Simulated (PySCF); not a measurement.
# RPA/STO-3G run of CaCl (calcium monochloride)

Aim: the vertical ionisation energy of CaCl (calcium monochloride) at RPA/STO-3G, from 2 runs. 

Program for the calculation: PySCF 2.14.0.

**1. The molecule**

CaCl: 2 atoms, total charge 0, spin state doublet. As SMILES, `[Cl][Ca]`. The shape comes from GFN2-xTB, which is rough for such elements, and wasn't checked as a minimum.

Bond lengths: Cl1–Ca2 2.364 Å.

**2. A single-point energy at RPA/STO-3G**

Input file input.py:

```python
from pyscf import gto
from pyscf.gw.urpa import URPA

system = gto.M(
    atom='Cl 0.000000 0.000000 0.000000; Ca 0.000000 0.000000 2.364380',
    basis='sto-3g',
    max_memory=1860,
    spin=1,
    verbose=3,
)

mf = system.UHF()
mf.conv_tol = 1e-10
mf.kernel()
if not mf.converged:
    mf = mf.newton().run(mf.mo_coeff, mf.mo_occ)

rpa = URPA(mf, frozen=10)
rpa.kernel()
e_exx = mf.e_tot
energy = e_exx + rpa.e_corr
print('Final energy', energy)
```

The run is started by

```console
OMP_NUM_THREADS=1 python input.py
```

Log:

```text
converged SCF energy = -1124.60952889428  <S^2> = 0.75215571  2S+1 = 2.0021546
E(URPA) = -1133.48715576133  E_corr = -0.0180807198092024  E_hf = -1133.46907504152
Final energy -1124.6276096140925
```

Run time: 0.93 s. Hardware: 1 thread of Intel Xeon Platinum 8259CL at 2.50GHz (Skylake/Cascade Lake), shared host; peak memory 0.12 GiB.

**3. The singlet cation at the same level**

Input file input.xyz:

```xyz
2

Cl     0.000000     0.000000     0.000000
Ca     0.000000     0.000000     2.364380
```

Input file input.py:

```python
from pyscf import gto, scf
from pyscf.gw.rpa import RPA

mol = gto.M(
    atom='input.xyz',
    verbose=3,
    basis='sto-3g',
    max_memory=1860,
    spin=0,
    charge=1,
)

myscf = scf.RHF(mol)
myscf.conv_tol = 1e-10
myscf.kernel()
if not myscf.converged:
    myscf = myscf.newton().run(myscf.mo_coeff, myscf.mo_occ)

rpa = RPA(myscf, frozen=10)
rpa.kernel()
e_exx = myscf.e_tot
energy = e_exx + rpa.e_corr
print('E(%s) = %.9f' % ('RPA', energy))
```

The run is started by

```console
OMP_NUM_THREADS=1 python input.py
```

Log:

```text
converged SCF energy = -1124.42725144199
E(RPA) = -1133.30739593873  E_corr = -0.0197666592099226  E_hf = -1133.28762927952
E(RPA) = -1124.447018101
```

It took 0.93 s on 1 thread of Intel Xeon Platinum 8259CL at 2.50GHz (Skylake/Cascade Lake), shared host; peak memory 0.12 GiB.

**4. Outcome**

Level: RPA/STO-3G, 10 core orbitals frozen.

| quantity | value |
| --- | --- |
| doublet CaCl: total energy | -1124.62761 Eh |
| doublet CaCl: dipole moment (Hartree–Fock density) | 4.82 D |
| doublet CaCl: HOMO energy (Hartree–Fock orbitals) (highest over α and β) | -5.06 eV |
| doublet CaCl: LUMO energy (Hartree–Fock orbitals) (lowest over α and β) | 2.78 eV |
| doublet CaCl: RPA correlation energy (valence) | -18.1 mEh |
| doublet CaCl: ⟨S²⟩ | 0.752 |
| singlet cation: total energy | -1124.44702 Eh |
| singlet cation: HOMO energy (Hartree–Fock orbitals) | -13.67 eV |
| singlet cation: LUMO energy (Hartree–Fock orbitals) | -4.85 eV |
| singlet cation: HOMO–LUMO gap (Hartree–Fock orbitals) | 8.83 eV |
| singlet cation: RPA correlation energy (valence) | -19.8 mEh |
| vertical ionisation energy (to the singlet cation) | 4.914 eV |

What this shows: The vertical ionisation energy comes to 4.91 eV (474 kJ/mol).
